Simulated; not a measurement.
# Cs4Ti: what a guessed cell relaxes into, part 3 of 4

Aim: relax a trial structure of Cs4Ti and see where it ends.

DFT PBE, scalar-relativistic, plane waves, PAW. The steps go on from the part before.

## 4. Spin check on a coarse mesh

input.yaml reads:

```yaml
crystal:
  lattice:
    - [7.444622458, 0.0, 0.0]
    - [0.0, 7.444622458, 0.0]
    - [0.0, 0.0, 7.444622458]
  atoms:
    - { symbol: Cs, position: [0.0, 0.5, 0.5] }
    - { symbol: Cs, position: [0.5, 0.0, 0.5] }
    - { symbol: Cs, position: [0.5, 0.5, 0.0] }
    - { symbol: Cs, position: [0.0, 0.0, 0.0] }
    - { symbol: Ti, position: [0.5, 0.5, 0.5], spin: 1.0 }
basis:
  ecutwfc: 420
kpoints:
  mp_grid: { grid: [4, 4, 4] }
hamiltonian:
  xc: pbe
scf:
  occupations: { method: gaussian, width: 0.1 }
  lower_state_search: "off"
output:
  forces: true
  stress: true
  eigenvalues: true
  populations: true
magnetization:
  spin_polarized: true
```

Launch:

```
$ dft run input.yaml --threads 1 --pin off --max-ram 2560MiB --backend cpu --events-out ev --progress --plain --runs-dir out
```

What it wrote, cut to the lines that bear on the results:

```text
[...]
SCF converged after 23 iterations
Magnetization: 4.2889 μB (26.1445 up, 21.8555 down)
Absolute magnetization: 4.2949 μB (∫|ρ↑−ρ↓|, with the PAW one-centre terms)
Spin contamination: 0.0684 ħ² per cell (⟨S²⟩ above its minimum at these occupations)
[...]
        0.000000       0.381326       0.000000
        0.000000       0.000000       0.381326
  P = ⅓ Tr σ = 0.3813 GPa (3.813 kbar)
--- Band table (eV; the first three rows and the last of 20) ---
[...]
--- Löwdin populations: 5 sites ---
  site symbol       q [e]    m [muB]
     0     Cs      8.7726     0.2575
     1     Cs      8.7726     0.2575
     2     Cs      8.7726     0.2575
     3     Cs      8.9147    -0.0421
     4     Ti     12.1743     3.0719
  spilling = 0.012361 (of n_electrons = 48.000000)
```

Wall time 30 s (1 thread of Arm Neoverse V2, shared host); peak memory 0.69 GiB.

By site:

```csv
atom,moment in the atom's sphere (μB),Löwdin electrons
Cs1,0.08,8.77
Cs2,0.08,8.77
Cs3,0.08,8.77
Cs4,0.02,8.91
Ti5,2.56,12.17
```

The Löwdin counts miss 0.59 of the 48 electrons, which the atomic orbitals do not span, so they are no charges.

The same cell is solved with trial moments on Ti. The largest site moment that stays is 2.56 μB and the cell's total 4.29 μB. The workflow keeps spin only above 0.25 μB on a site, so spin is kept from here on.

## 5. Full relaxation

The end of the coarse run is made exact in the group found at a tolerance of 0.06 Å and reduced to its primitive cell.

input.yaml reads:

```yaml
crystal:
  lattice:
    - [7.444622458, 0.0, 0.0]
    - [0.0, 7.444622458, 0.0]
    - [0.0, 0.0, 7.444622458]
  atoms:
    - { symbol: Cs, position: [0.0, 0.5, 0.5] }
    - { symbol: Cs, position: [0.5, 0.0, 0.5] }
    - { symbol: Cs, position: [0.5, 0.5, 0.0] }
    - { symbol: Cs, position: [0.0, 0.0, 0.0] }
    - { symbol: Ti, position: [0.5, 0.5, 0.5], spin: 2.81 }
basis:
  ecutwfc: 420
kpoints:
  mp_grid: { grid: [6, 6, 6] }
hamiltonian:
  xc: pbe
scf:
  occupations: { method: gaussian, width: 0.1 }
output:
  forces: true
  stress: true
  eigenvalues: true
  populations: true
  write_density: true
  write_potential: true
  elf: true
  volumetric_format: npy
magnetization:
  spin_polarized: true
relax:
  adjacent_minimum: "off"
  f_tol: 0.01
  max_steps: 80
  cell: { stress_tol: 0.05 }
```

Launch:

```
$ dft run input.yaml --threads 1 --pin off --max-ram 2560MiB --backend cpu --events-out ev --progress --plain --runs-dir out
```

What it wrote:

```text
Warning: where an SCF of this run starts from atoms to list the orders of its open shells, Ti (site 4, from 0) starts with 2.00 μB on its 3d shell, in the place of the 2.81 μB that the deck gives it: its open shells can hold no more by Hund's first rule. To start from spheres of the given moment, type scf.initial_density.shell_occupations: []
Warning: RAYON_NUM_THREADS=1 ignored (pool sized by the plan → 1); use --threads N
[... 9 set-up lines as earlier in the session ...]
Crystal: 5 atoms, lattice volume = 412.599 Å³
Basis set: ecut = 420 eV, 8121 PW (Γ), exchange–correlation on 100×100×100 points (8 copies of the dense FFT grid, shifted against one another)
Bands: 31, of which v1, the nominal top of the filled ones, is band 24 counted from 1 (23 counted from 0)
[... 1 set-up line as earlier in the session ...]
Space group: Pm-3m (ITA 221), of the structure as read, at distance tolerance 7.4e-5 Å
Magnetic group: BNS 221.92 (UNI 1594), of the structure as read, at distance tolerance 7.4e-5 Å
k-points: 20 of 216
[... 5 set-up lines as earlier in the session ...]
Initial density: superposition of atomic densities (chi_scale 0.1, normalization cell, long waves kept (reshape's long-wave potential 0.01 eV rms))
Starting moments: Σ|m| = 2.81 μB on 1 of 5 sites
[... 2 set-up lines as earlier in the session ...]
iter 1 solved again at ethr=9.44e-4 eV; its pass at ethr=3.10e-3 eV (dr2=4.53e-1 eV) is discarded
SCF iter   1: F=—  HF=-25178.668854 eV  |F-HF|=—  |Δ(HF+E_count)|=         —  Δρ=7.31e-3 (↑7.31e-3 ↓4.01e-3)  dr2=4.86e-1  dr2_m=5.32e-2  M=3.162 μB ∫|m|=3.162 μB  β_m=0.30  ethr=9.44e-4  ⟨swp⟩=1.0  Hψ=7818  notcnv=0
Mixer restart at iter 1: flushing history
eigensolver tolerance schedule calibrated: the retry pair's looser diagonalisation under-reported the residual by θ = 0.07 (0.13/decade); ethr = c·dr2/N_el runs at the constant in force after the calibration composes with the one it found (an armed cap, an earlier calibration), c = 5.7e-2
preconditioner: auto → Kerker (q_TF=auto, 1.906 Å⁻¹)  [metal: Δε(μ)=0.004 eV  Ē_g=1.380 eV  σ=0.100 eV  W_gap=0.03  n_scr=56 (ndim 8)  ℏωp=5.2 eV  f_vac=0.000  D(μ)=14.13/eV (n_scr^D=92)]
spin=Collinear: Kerker preconditioning applied to the charge; magnetization (m = ρ↑ − ρ↓) channel mixes plain (no charge-response kernel on spin).
SCF iter   2: F=—  HF=-25178.616870 eV  |F-HF|=—  |Δ(HF+E_count)|=   5.20e-2  Δρ=7.18e-3 (↑7.18e-3 ↓3.01e-3)  dr2=3.42e-1  dr2_m=7.31e-2  M=3.438 μB ∫|m|=3.438 μB  β_m=0.51  ethr=5.79e-4  ⟨swp⟩=2.5  Hψ=1742  notcnv=0
SCF iter   3: F=—  HF=-25178.804371 eV  |F-HF|=—  |Δ(HF+E_count)|=   1.88e-1  Δρ=7.68e-3 (↑7.68e-3 ↓1.87e-3)  dr2=4.42e-1  dr2_m=7.35e-2  M=3.783 μB ∫|m|=3.783 μB  β_m=0.23  ethr=4.07e-4  ⟨swp⟩=1.9  Hψ=1500  notcnv=0  defer=2
SCF iter   4: F=—  HF=-25179.079680 eV  |F-HF|=—  |Δ(HF+E_count)|=   2.75e-1  Δρ=3.51e-3 (↑3.51e-3 ↓1.33e-3)  dr2=1.53e-1  dr2_m=1.16e-2  M=3.984 μB ∫|m|=3.986 μB  β_m=0.60  ethr=4.07e-4  ⟨swp⟩=3.5  Hψ=3173  notcnv=0  defer=20
SCF iter   5: F=—  HF=-25179.060763 eV  |F-HF|=—  |Δ(HF+E_count)|=         —  Δρ=3.43e-3 (↑3.43e-3 ↓6.33e-4)  dr2=5.41e-2  dr2_m=1.28e-2  M=4.228 μB ∫|m|=4.252 μB  β_m=0.60  ethr=1.82e-4  ⟨swp⟩=3.0  Hψ=2716  notcnv=0  defer=45
Mixer restart at iter 5: flushing history
SCF iter   6: F=—  HF=-25179.089626 eV  |F-HF|=—  |Δ(HF+E_count)|=   2.89e-2  Δρ=1.29e-3 (↑1.29e-3 ↓4.59e-4)  dr2=1.34e-2  dr2_m=1.39e-3  M=4.212 μB ∫|m|=4.239 μB  β_m=0.58  ethr=6.44e-5  ⟨swp⟩=2.9  Hψ=2632  notcnv=0  defer=43
SCF iter   7: F=—  HF=-25179.089811 eV  |F-HF|=—  |Δ(HF+E_count)|=   1.85e-4  Δρ=7.33e-4 (↑7.33e-4 ↓2.67e-4)  dr2=6.25e-3  dr2_m=5.14e-4  M=4.196 μB ∫|m|=4.222 μB  β_m=0.71  ethr=1.60e-5  ⟨swp⟩=2.0  Hψ=2482  notcnv=0  defer=47
SCF iter   8: F=—  HF=-25179.091165 eV  |F-HF|=—  |Δ(HF+E_count)|=   1.35e-3  Δρ=3.44e-4 (↑3.44e-4 ↓1.63e-4)  dr2=2.82e-3  dr2_m=9.54e-5  M=4.186 μB ∫|m|=4.212 μB  β_m=0.84  ethr=7.44e-6  ⟨swp⟩=2.0  Hψ=1431  notcnv=0  defer=50
SCF iter   9: F=—  HF=-25179.091105 eV  |F-HF|=—  |Δ(HF+E_count)|=   6.00e-5  Δρ=1.93e-4 (↑1.93e-4 ↓6.62e-5)  dr2=5.87e-4  dr2_m=3.79e-5  M=4.171 μB ∫|m|=4.197 μB  β_m=0.92  ethr=3.36e-6  ⟨swp⟩=2.0  Hψ=1417  notcnv=0  defer=50
SCF iter  10: F=—  HF=-25179.091155 eV  |F-HF|=—  |Δ(HF+E_count)|=   4.97e-5  Δρ=1.79e-4 (↑1.79e-4 ↓2.72e-5)  dr2=3.64e-4  dr2_m=2.53e-5  M=4.164 μB ∫|m|=4.190 μB  β_m=0.96  ethr=6.98e-7  ⟨swp⟩=2.0  Hψ=1428  notcnv=0  defer=50
SCF iter  11: F=—  HF=-25179.091175 eV  |F-HF|=—  |Δ(HF+E_count)|=   2.00e-5  Δρ=2.31e-5 (↑2.31e-5 ↓6.96e-6)  dr2=9.12e-6  dr2_m=4.48e-7  M=4.162 μB ∫|m|=4.188 μB  β_m=0.98  ethr=4.33e-7  ⟨swp⟩=2.3  Hψ=1441  notcnv=0  defer=50
SCF iter  12: F=—  HF=-25179.091187 eV  |F-HF|=—  |Δ(HF+E_count)|=   1.20e-5  Δρ=8.53e-6 (↑8.53e-6 ↓1.54e-6)  dr2=6.34e-7  dr2_m=6.40e-8  M=4.161 μB ∫|m|=4.187 μB  β_m=0.99  ethr=1.09e-8  ⟨swp⟩=3.4  Hψ=2421  notcnv=0  defer=50
SCF iter  13: F=—  HF=-25179.091187 eV  |F-HF|=—  |Δ(HF+E_count)|=   2.01e-7  Δρ=1.75e-6 (↑1.75e-6 ↓5.48e-7)  dr2=2.90e-8  dr2_m=2.95e-9  M=4.161 μB ∫|m|=4.187 μB  β_m=0.99  ethr=7.54e-10  ⟨swp⟩=2.1  Hψ=1867  notcnv=0  defer=50
iter 14 did not close the SCF: its close was put off until two iterations running show no level that it waits for move by more than its bar (scf_convergence_deferred on its scf_iter line)
SCF iter  14: F=-25179.091187 eV  HF=-25179.091187 eV  |F-HF|=1.24e-9  |Δ(HF+E_count)|=   1.21e-8  Δρ=4.68e-7 (↑4.68e-7 ↓1.59e-7)  dr2=2.95e-9  dr2_m=1.97e-10  M=4.161 μB ∫|m|=4.187 μB  β_m=1.00  ethr=3.45e-11  ⟨swp⟩=13.3  Hψ=9052  notcnv=0
iter 15 did not close the SCF: its close was put off until two iterations running show no level that it waits for move by more than its bar (scf_convergence_deferred on its scf_iter line)
SCF iter  15: F=-25179.091187 eV  HF=-25179.091187 eV  |F-HF|=1.62e-9  |Δ(HF+E_count)|=  9.17e-10  Δρ=4.15e-7 (↑4.15e-7 ↓6.04e-8)  dr2=2.05e-9  dr2_m=1.51e-10  M=4.161 μB ∫|m|=4.187 μB  β_m=1.00  ethr=3.52e-12  ⟨swp⟩=5.2  Hψ=6216  notcnv=0
SCF iter  16: F=-25179.091187 eV  HF=-25179.091187 eV  |F-HF|=3.64e-12  |Δ(HF+E_count)|=  5.09e-11  Δρ=3.75e-8 (↑3.75e-8 ↓2.35e-8)  dr2=3.07e-11  dr2_m=1.22e-12  M=4.161 μB ∫|m|=4.187 μB  ethr=2.44e-12  ⟨swp⟩=5.2  Hψ=5543  notcnv=0
SCF 1 converged in 16 iterations: F = -25179.091187 eV  dr2 = 3.07e-11
relax step   1: F+E_penalty+E_count = -25179.09118710 eV  Δ(F+E_penalty+E_count) = +0.000e0 eV  max|allowed force component| = 1.375e-29 eV/Å  Δτ_max = 0.0000 Å  P = +0.407 GPa  Ω = 412.599 Å³  (16 SCF iters, accepted)
[... 15 lines left out ...]
relax step   2: F+E_penalty+E_count = -25179.10473940 eV  Δ(F+E_penalty+E_count) = -1.355e-2 eV  max|allowed force component| = 3.151e-29 eV/Å  Δτ_max = 0.0000 Å  P = +0.357 GPa  Ω = 418.308 Å³  energy of the carried Pulay correction = -4.995e-5 eV  (6 SCF iters, dr2 threshold 4.14e-7 eV, accepted)
[... 16 lines left out ...]
relax step   3: F+E_penalty+E_count = -25179.15793667 eV  Δ(F+E_penalty+E_count) = -5.320e-2 eV  max|allowed force component| = 9.940e-29 eV/Å  Δτ_max = 0.0000 Å  P = +0.036 GPa  Ω = 464.444 Å³  energy of the carried Pulay correction = -4.298e-4 eV  (10 SCF iters, dr2 threshold 3.19e-7 eV, accepted)
[... 16 lines left out ...]
relax step   4: F+E_penalty+E_count = -25179.15857523 eV  Δ(F+E_penalty+E_count) = -6.386e-4 eV  max|allowed force component| = 4.176e-29 eV/Å  Δτ_max = 0.0000 Å  P = +0.003 GPa  Ω = 470.174 Å³  energy of the carried Pulay correction = -4.742e-4 eV  (10 SCF iters, accepted)
[... 20 lines left out ...]
relax step   5: F+E_penalty+E_count = -25179.15933929 eV  Δ(F+E_penalty+E_count) = -7.641e-4 eV  max|allowed force component| = 2.971e-29 eV/Å  Δτ_max = 0.0000 Å  P = +0.007 GPa  Ω = 470.174 Å³  stress off target by 6.67e-3 GPa  SCF on the basis re-selected at this cell (its energy is not comparable with the rows above)  (14 SCF iters)
basis re-selected at this cell: Δ(F+E_penalty+E_count) = -7.641e-4 eV, ΔP = +0.004 GPa vs the last step (what re-selecting the basis moved, of the pressure what is left beyond the Pulay correction that the steps carried, after the strain that the cell walked since its last selection, with what the two solves' SCF thresholds leave and, on support functions, any second-order correction that the steps lacked; it is no measure of the basis error at this ecutwfc). The dense FFT grid was sized anew with the basis: this SCF ran on 54×54×54 points, the steps before it on 50×50×50, so part of this shift can come from that change (see relax.cell in the input reference). This SCF's stress stands 6.67e-3 GPa from its target on what of the cell is left free (relax.cell.stress_tol is 5.00e-2 GPa) and its largest allowed force component is 2.97e-29 eV/Å (relax.f_tol is 1.00e-2 eV/Å): within both
SCF converged after 14 iterations
Magnetization: 3.9971 μB (25.9986 up, 22.0014 down)
Absolute magnetization: 4.0569 μB (∫|ρ↑−ρ↓|, with the PAW one-centre terms)
Spin contamination: 0.0877 ħ² per cell (⟨S²⟩ above its minimum at these occupations)
Per-site moments (μB) at R_I (Å): [(0.06551977026569791, 1.6037871080711898), (0.06551977026569965, 1.6037871080711898), (0.06551977026569937, 1.6037871080711898), (-0.01963810034513682, 2.2680974793934014), (2.5724141379822907, 1.6037871080711898)]
Free energy (F): -25179.159339 eV
Harris-Foulkes:  -25179.159339 eV  (|F-HF|=3.64e-12)
Internal energy: -25179.131768 eV  (E = F + TS)
E sigma→0 (E₀):  -25179.145554 eV
Entropy (-TS):   -0.027571 eV (-5.514 meV/atom)
Fermi energy:    2.550654 eV
--- Per-component energies (eV) ---
  E_band       = -631.104962
  E_kinetic    = 834.789143
  E_local      = -3421.145792  (includes V_loc(G=0)·N_el)
  E_nonlocal   = 135.757519
  E_hartree    = 1347.682497
  E_xc         = -786.752408
  E_vxc        = -617.132349  (∫ρ·V_xc dr)
  E_paw        = -21317.784013  (= ΣΔE_a)
  E_vpaw       = -258.738452  (= ΣTr[D̂ρ^β])
  E_aug_tail   = 0.000122  (compensation charges beyond the density's cutoff)
  E_ewald      = -1971.678836
  E_smearing   = -0.027571  (= −TS)
  E_closure    = 0.000000  (closes the sum)
  Σ components = -25179.159339   (vs F -25179.159339, Δ=0.00e0)
--- Forces (eV/Å), atoms counted from 1 ---
  atom   1  Cs     0.00000000    -0.00000000     0.00000000
  atom   2  Cs     0.00000000    -0.00000000    -0.00000000
  atom   3  Cs     0.00000000     0.00000000     0.00000000
  atom   4  Cs    -0.00000000    -0.00000000     0.00000000
  atom   5  Ti     0.00000000     0.00000000    -0.00000000
  max |Σ_I F_I| component: 9.57e-29 eV/Å
--- Stress (GPa, compression-positive) ---
        0.006666      -0.000000       0.000000
       -0.000000       0.006666      -0.000000
        0.000000      -0.000000       0.006666
  P = ⅓ Tr σ = 0.0067 GPa (0.067 kbar)
--- Band table (eV; the first three rows and the last of 40) ---
  k-point 0 ↑: bands = ["-55.0581", "-31.3800", "-31.3800", "-31.3800", "-21.4475", "-20.8472", "-20.8411", "-20.8411", "-8.2478", "-8.2478", "-8.2478", "-7.7340", "-7.7340", "-7.7340", "-7.6877", "-7.6877", "-7.6877", "-7.6300", "-7.6300", "-7.6300", "0.0269", "1.9111", "2.0690", "2.0690", "2.0690", "2.5852", "2.5852", "3.1335", "3.1335", "3.5063", "3.5063"]
[... 3 lines left out ...]
--- Relaxed structure (4 steps of the walk, 4 accepted, 1 SCFs on fresh bases) ---
  F+E_penalty+E_count = -25179.15933929 eV   max|allowed force component| = 2.971e-29 eV/Å   (the final SCF, on the basis selected at the relaxed cell)
  cell:  # Å, volume = 470.1736 Å³
    - [7.775937493678497, 2.786579888285282e-33, -1.283953296258157e-34]
    - [2.658184558659466e-33, 7.775937493678497, -1.9259299443872356e-34]
    - [-6.419766481290786e-34, -1.9259299443872356e-34, 7.775937493678497]
  atoms:
    - { symbol: Cs, position: [-1.5629841291410763e-36, 0.49999999999999994, 0.49999999999999994] }
    - { symbol: Cs, position: [0.49999999999999994, 5.1201204229456114e-37, 0.49999999999999994] }
    - { symbol: Cs, position: [0.49999999999999994, 0.49999999999999994, -1.3474001111640994e-37] }
    - { symbol: Cs, position: [3.961356325856834e-36, -2.9642802442161266e-37, -1.0105500840161925e-37] }
    - { symbol: Ti, position: [0.49999999999999994, 0.49999999999999994, 0.49999999999999994] }
--- Löwdin populations: 5 sites ---
  site symbol       q [e]    m [muB]
     0     Cs      8.7873     0.2398
     1     Cs      8.7873     0.2398
     2     Cs      8.7873     0.2398
     3     Cs      8.9533    -0.1302
     4     Ti     12.1736     2.9952
  spilling = 0.010651 (of n_electrons = 48.000000)
```

Wall time 3.9 min (1 thread of Arm Neoverse V2, shared host); peak memory 0.94 GiB.

Relaxation path:

| step | energy from step 1 (eV/cell) | largest force component (eV/Å) | pressure (GPa) | volume (Å³) |
| --- | --- | --- | --- | --- |
| 1 | 0.0000 | 0.0000 | 0.41 | 412.60 |
| 2 | -0.0136 | 0.0000 | 0.36 | 418.31 |
| 3 | -0.0667 | 0.0000 | 0.04 | 464.44 |
| 4 | -0.0674 | 0.0000 | 0.00 | 470.17 |
| 5 | -0.0682 | 0.0000 | 0.01 | 470.17 |

Step 1 is the start. Step 5 repeats the geometry before it on a plane-wave basis chosen anew for that cell, so its energy need not be comparable with the rows above.

|  | before | after | change |
| --- | --- | --- | --- |
| a (Å) | 7.445 | 7.776 | +4.5 % |
| b (Å) | 7.445 | 7.776 | +4.5 % |
| c (Å) | 7.445 | 7.776 | +4.5 % |
| volume (Å³/atom) | 82.52 | 94.03 | +14.0 % |
| shortest distance (Å) | 3.722 | 3.888 | +4.5 % |
| space group (0.01 Å) | Pm-3m | Pm-3m | same |

The run keeps the 48 symmetry operations of the start, so it could not have lowered the symmetry.

Per atom:

```csv
atom,moment in the atom's sphere (μB),Löwdin electrons
Cs1,0.07,8.79
Cs2,0.07,8.79
Cs3,0.07,8.79
Cs4,-0.02,8.95
Ti5,2.57,12.17
```

The Löwdin counts miss 0.51 of the 48 electrons, which the atomic orbitals do not span, so they are no charges.

Density in a lattice plane of the grid's cell (edges 7.78 and 7.78 Å, at 0.500 of the third edge), which holds Cs and Ti.

Values in e/Å³, 12 rows by 12 columns:
```
 0.01  0.01  0.01  0.02  0.14  0.87  1.09  0.87  0.14  0.02  0.01  0.01
 0.01  0.01  0.01  0.01  0.04  0.16  0.28  0.16  0.04  0.01  0.01  0.01
 0.02  0.02  0.01  0.02  0.03  0.04  0.05  0.04  0.03  0.02  0.01  0.02
 0.26  0.14  0.04  0.03  0.05  0.08  0.07  0.08  0.05  0.03  0.04  0.14
 1.10  0.87  0.16  0.04  0.08  0.61  2.47  0.61  0.08  0.04  0.16  0.87
 0.04  1.09  0.28  0.05  0.07  2.47 10.00  2.47  0.07  0.05  0.28  1.09
 1.10  0.87  0.16  0.04  0.08  0.61  2.47  0.61  0.08  0.04  0.16  0.87
 0.26  0.14  0.04  0.03  0.05  0.08  0.07  0.08  0.05  0.03  0.04  0.14
 0.02  0.02  0.01  0.02  0.03  0.04  0.05  0.04  0.03  0.02  0.01  0.02
 0.01  0.01  0.01  0.01  0.04  0.16  0.28  0.16  0.04  0.01  0.01  0.01
 0.01  0.01  0.01  0.02  0.14  0.87  1.09  0.87  0.14  0.02  0.01  0.01
 0.01  0.01  0.01  0.02  0.26  1.10  0.04  1.10  0.26  0.02  0.01  0.01
```
Columns run along the first of these edges and rows up along the second, over one cell in 12 and 12 even steps from the bottom left corner. Atoms in the plane (fractional): Cs at (1.00, 0.50), Cs at (0.50, 1.00), Ti at (0.50, 0.50).

ELF in the same plane.

Ten even steps from ' ' (0.01) to '@' (0.89):
```
----::..      --%%@@@@++::++@@@@%%--      ..::--
::::::..      ..++%%@@@@@@@@@@%%++..      ..::::
  ........      ..==##%%@@%%##==..      ........
        ......    ....::--::....    ......      
          ..::--::..............::--::..        
++==::..  ..--++++==::..  ..::==++++--..  ..::==
@@@@##==..  ::++++==..      ..==++++::  ..==##@@
@@@@@@%%==....----::----------::----....==%%@@@@
::++@@@@**......  ..++**==**++..  ......**@@@@++
  ..%%@@##::..      ++==  ==++      ..::##@@%%..
::++@@@@**......  ..++**==**++..  ......**@@@@++
@@@@@@%%==....----::----------::----....==%%@@@@
@@@@##==..  ::++++==..      ..==++++::  ..==##@@
++==::..  ..--++++==::..  ..::==++++--..  ..::==
          ..::--::..............::--::..        
        ......    ....::--::....    ......      
  ........      ..==##%%@@%%##==..      ........
::::::..      ..++%%@@@@@@@@@@%%++..      ..::::
----::..      --%%@@@@++::++@@@@%%--      ..::--
------..      ==%%@@%%..  ..%%@@%%==      ..----
```
Columns run along the first of these edges and rows up along the second, over one cell in 24 and 20 even steps from the bottom left corner. Atoms in the plane (fractional): Cs at (1.00, 0.50), Cs at (0.50, 1.00), Ti at (0.50, 0.50).

Both are smooth fields of the valence electrons: close to the nuclei they are not physical.

Spin density (up less down) in a lattice plane of the grid's cell (edges 7.78 and 7.78 Å, at 0.500 of the third edge), which holds Cs and Ti.

Ten even steps from '0' (0.00 e/Å³) to '9' (1.65 e/Å³):
```
000000000000000000000000
000000000000000000000000
000000000000000000000000
000000000000000000000000
000000000000000000000000
000000000000000000000000
000000000000000000000000
000000000000000000000000
000000000014541000000000
000000000016961000000000
000000000014541000000000
000000000000000000000000
000000000000000000000000
000000000000000000000000
000000000000000000000000
000000000000000000000000
000000000000000000000000
000000000000000000000000
000000000000000000000000
000000000000000000000000
```
Columns run along the first of these edges and rows up along the second, over one cell in 24 and 20 even steps from the bottom left corner. Atoms in the plane (fractional): Cs at (1.00, 0.50), Cs at (0.50, 1.00), Ti at (0.50, 0.50).

The highest ELF values outside the cores: 0.71 between the atoms, 1.9 Å from Ti.

(Part 3 of 4 ends here.)
